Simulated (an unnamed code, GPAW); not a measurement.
# B2AsN with PBE in single-zeta orbitals from a Python script

These are simulated results from GPAW 26.7.0, not measurements. The cell was built from a prototype and was relaxed with r2SCAN in plane waves (unnamed code). It may be hypothetical. All runs are without spin polarisation.

The symmetry is R3m (No. 160, trigonal); a = 3.020 Å, c = 14.854 Å in the conventional setting, 9.78 Å³ an atom. Around N lie 4 B at 1.57–1.81 Å; around As lie 4 B at 1.94–2.05 Å; around B lie 3 N at 1.81 Å and 1 As at 2.05 Å; around B lie 1 N at 1.57 Å and 3 As at 1.94 Å.

The basis is minimal: single zeta, one radial function for each shell that the log's basis lists. It describes the filled bands fairly and the empty ones poorly.

The script, run.py:

```python
import json
from ase import Atoms
from gpaw import GPAW, PW, FermiDirac

atoms = Atoms(['N', 'As', 'B', 'B'],
              cell=[[1.509963, 0.871777, 4.951244], [-1.509963, 0.871777, 4.951244], [0.0, -1.743555, 4.951244]],
              scaled_positions=[[0.004031, 0.004031, 0.004031], [0.499368, 0.499368, 0.499368], [0.63716, 0.63716, 0.63716], [0.109441, 0.109441, 0.109441]],
              pbc=True)
calc = GPAW(mode='lcao', basis='sz(dzp)', h=0.2, xc='PBE', kpts={'size': (6, 6, 6), 'gamma': True},
            occupations=FermiDirac(0.02), maxiter=100, legacy_gpaw=True, txt='gpaw.txt')
atoms.calc = calc
res = {'energy': atoms.get_potential_energy(force_consistent=True)}
res['electrons'] = calc.get_number_of_electrons()
res['k'] = calc.get_ibz_k_points().tolist()
res['levels'] = [calc.get_eigenvalues(kpt=i).tolist() for i in range(len(res['k']))]
points = [[0.0, 0.0, 0.0], [-0.5, -0.5, -0.5], [-0.5, -0.187334, -0.812666], [-0.187334, 0.187334, -0.5], [0.0, 0.0, -0.5], [0.0, 0.343667, -0.343667], [-0.343667, 0.0, -0.656333], [-0.5, 0.0, -0.5]]
bands = calc.fixed_density(kpts=points, symmetry='off', txt='bands.txt')
res['points'] = [bands.get_eigenvalues(kpt=i).tolist() for i in range(len(points))]
json.dump(res, open('results.json', 'w'))
print('free energy (eV):', round(res['energy'], 5))
```

Command: `python run.py`.

The log gpaw.txt, trimmed of paths, versions and times, then the last line on the terminal. An iter line gives the energy in eV and the logarithms of the changes of orbitals (plane waves alone) and density (c: converged):

```
___ ___ ___ _ _ _
 |   |   |_  | | | |

 | | | | | . | | | |

 |__ |  _|___|_____|  26.7.0
 |___|_|

Input parameters:
  basis: sz(dzp)
  h: 0.2
  kpts: {gamma: True,
         size: (6, 6, 6)}
  maxiter: 100
  mode: lcao
  occupations: {fixmagmom: False,
                name: fermi-dirac,
                width: 0.02}
  xc: PBE

System changes: positions, numbers, cell, pbc, initial_charges, initial_magmoms

Initialize ...

species:
  N:
    name:    Nitrogen
    Z:       7.0
    valence: 5
    core:    2
    charge:  0.0  # [|e|]
    compensation charges:
      type: gauss
      rc: 0.18  # [Å]
      lmax: 2
    cutoffs:
      filter: 1.11  # [Å]
      core: 0.96  # [Å]
    projectors
    | kind |    occ | energy [eV] | rcut [Å] |

    |------|--------|-------------|----------|

    |   2s |  2.000 |     -18.583 |    0.603 |

    |   2p |  3.000 |      -7.089 |    0.529 |

    |    s |        |       8.629 |    0.603 |

    |    p |        |      20.123 |    0.529 |

    |    d |        |       0.000 |    0.577 |

    LCAO basis set for N:
      Name: sz(dzp)
      Number of radial functions: 2
      Number of spherical harmonics: 4
        l=0, rc=4.8594 Bohr: 2s-sz confined orbital
        l=1, rc=6.0625 Bohr: 2p-sz confined orbital
      Number of RI-basis functions 0

  As:
    name:    Arsenic
    Z:       33.0
    valence: 5
    core:    28
    charge:  0.0  # [|e|]
    compensation charges:
      type: gauss
      rc: 0.33  # [Å]
      lmax: 2
    cutoffs:
      filter: 1.87  # [Å]
      core: 2.96  # [Å]
    projectors
    | kind |    occ | energy [eV] | rcut [Å] |

    |------|--------|-------------|----------|

    |   4s |  2.000 |     -14.487 |    1.058 |

    |   4p |  3.000 |      -5.196 |    1.058 |

    |    s |        |      12.725 |    1.058 |

    |    p |        |      22.016 |    1.058 |

    |    d |        |       0.000 |    1.058 |

    LCAO basis set for As:
      Name: sz(dzp)
      Number of radial functions: 2
      Number of spherical harmonics: 4
        l=0, rc=6.1250 Bohr: 4s-sz confined orbital
        l=1, rc=7.9531 Bohr: 4p-sz confined orbital
      Number of RI-basis functions 0

  B:
    name:    Boron
    Z:       5.0
    valence: 3
    core:    2
    charge:  0.0  # [|e|]
    compensation charges:
      type: gauss
      rc: 0.20  # [Å]
      lmax: 2
    cutoffs:
      filter: 1.14  # [Å]
      core: 1.38  # [Å]
    projectors
    | kind |    occ | energy [eV] | rcut [Å] |

    |------|--------|-------------|----------|

    |   2s |  2.000 |      -9.443 |    0.635 |

    |   2p |  1.000 |      -3.606 |    0.635 |

    |    s |        |      17.768 |    0.635 |

    |    p |        |      23.605 |    0.635 |

    |    d |        |       0.000 |    0.635 |

    LCAO basis set for B:
      Name: sz(dzp)
      Number of radial functions: 2
      Number of spherical harmonics: 4
        l=0, rc=6.6719 Bohr: 2s-sz confined orbital
        l=1, rc=8.2188 Bohr: 2p-sz confined orbital
      Number of RI-basis functions 0

Reference energy: -64323.674239  # eV

Spin-paired calculation

Convergence criteria:
 Maximum [total energy] change in last 3 cyles: 0.0005 eV / valence electron
 Maximum integral of absolute [dens]ity change: 0.0001 electrons / valence electron
 Maximum integral of absolute [eigenst]ate change: 4e-08 eV^2 / valence electron
 Maximum number of scf [iter]ations: 100
 (Square brackets indicate name in SCF output, whereas a 'c' in
 the SCF output indicates the quantity has converged.)

Symmetries present (total): 2

  ( 1  0  0)  ( 0  1  0)
  ( 0  1  0)  ( 1  0  0)
  ( 0  0  1)  ( 0  0  1)

216 k-points: 6 x 6 x 6 Monkhorst-Pack grid + [1/12,1/12,1/12]
68 k-points in the irreducible part of the Brillouin zone
       k-points in crystal coordinates                weights
   0:     0.00000000    0.00000000    0.00000000          1/216
   1:     0.00000000    0.00000000    0.16666667          2/216
   2:     0.00000000    0.00000000    0.33333333          2/216
   3:     0.00000000    0.00000000    0.50000000          1/216
   4:     0.16666667   -0.16666667    0.00000000          2/216
   5:     0.16666667   -0.16666667    0.16666667          4/216
   6:     0.16666667   -0.16666667    0.33333333          4/216
   7:     0.16666667   -0.16666667    0.50000000          2/216
   8:     0.16666667    0.00000000   -0.33333333          4/216
   9:     0.16666667    0.00000000   -0.16666667          4/216
          ...
  67:     0.50000000    0.50000000    0.50000000          1/216

Wave functions: LCAO
  Diagonalizer: Serial LAPACK
  Atomic Correction: dense with blas
  Data-type: complex

Occupation numbers: Fermi-Dirac:
  width: 0.0200  # eV

Eigensolver
   LCAO using direct dense diagonalizer

Densities:
  Coarse grid: 12*12*12 grid
  Fine grid: 24*24*24 grid
  Total Charge: 0.000000

Density mixing:
  Method: separate
  Backend: msr1
  Linear mixing parameter: 0.05
  old densities: 10
  Width of damping distribution: 1.1
  Damping of long wavelength oscillations: 20

Hamiltonian:
  XC and Coulomb potentials evaluated on a 24*24*24 grid
  Using the PBE Exchange-Correlation functional
  Interpolation: tri-quintic (5. degree polynomial)
  Poisson solver: FastPoissonSolver using
    Stencil: 12*3+1=37 point O(h^6) finite-difference Laplacian
    FFT axes: [np.int64(0), np.int64(1), np.int64(2)]
    FST axes: []

XC parameters: PBE with 2 nearest neighbor stencil

Total number of cores used: 1

Number of atoms: 4
Number of atomic orbitals: 16
Number of bands in calculation: 14
Number of valence electrons: 16
Bands to converge: occupied
Positions:
   0 N     -0.000000   -0.000000    0.059875    ( 0.0000,  0.0000,  0.0000)
   1 As     0.000000   -0.000000    7.417478    ( 0.0000,  0.0000,  0.0000)
   2 B      0.000000   -0.000001    9.464204    ( 0.0000,  0.0000,  0.0000)
   3 B      0.000000   -0.000000    1.625607    ( 0.0000,  0.0000,  0.0000)

Unit cell:
           periodic     x           y           z      points  spacing
  1. axis:    yes    1.509963    0.871777    4.951244    12     0.2146
  2. axis:    yes   -1.509963    0.871777    4.951244    12     0.2146
  3. axis:    yes    0.000000   -1.743555    4.951244    12     0.2146

  Lengths:   5.249267   5.249267   5.249267
  Angles:   33.434889  33.434889  33.434895

Effective grid spacing dv^(1/3) = 0.2829

iter:   1   -14.429942        c
iter:   2   -14.299590        c -0.94
iter:   3   -13.868952        c -0.98
iter:   4   -13.866125        c -1.58
iter:   5   -13.867150c       c -2.05
iter:   6   -13.866894c       c -2.77
iter:   7   -13.866884c       c -3.50
iter:   8   -13.866883c       c -4.14c

Converged after 8 iterations.

Energy contributions relative to reference atoms: (reference = -64323.674239)

Kinetic:        +20.054036
Potential:       -8.564580
External:        +0.000000
XC:             -26.183005
Entropy (-ST):   -0.000002
Local:           +0.826668
SIC:             +0.000000
--------------------------
Free energy:    -13.866884
Extrapolated:   -13.866883

Showing only first 2 kpts
 Kpt  Band  Eigenvalues  Occupancy
  0     6     10.52607    1.99938
  0     7     10.52638    1.99937
  0     8     10.83487    0.00126
  0     9     13.76619    0.00000

  1     6      7.78377    2.00000
  1     7      9.10917    2.00000
  1     8     12.06918    0.00000
  1     9     14.02451    0.00000

Fermi level: 10.68748

Gap: 0.308 eV
Transition (v -> c):
  (s=0, k=0, n=7, [0.00, 0.00, 0.00]) -> (s=0, k=0, n=8, [0.00, 0.00, 0.00])
No difference between direct/indirect transitions

free energy (eV): -13.86688
```

The gap in the log is over the mesh alone; results.json adds the listed points. PBE in single-zeta orbitals gives a gap of 0.31 eV. On the same cell, plane-wave PBE (unnamed code, 10×10×10 k points and the special points) gives no gap (an overlap of 0.15 eV at the points read) and r2SCAN a level spacing of 0.01 eV, too small to call a gap; on shared hosts these took about 8.1 and 19 core-seconds on the 4-atom cell. The script shows a gap where PBE has none.

The runs are scalar-relativistic, without spin-orbit coupling.
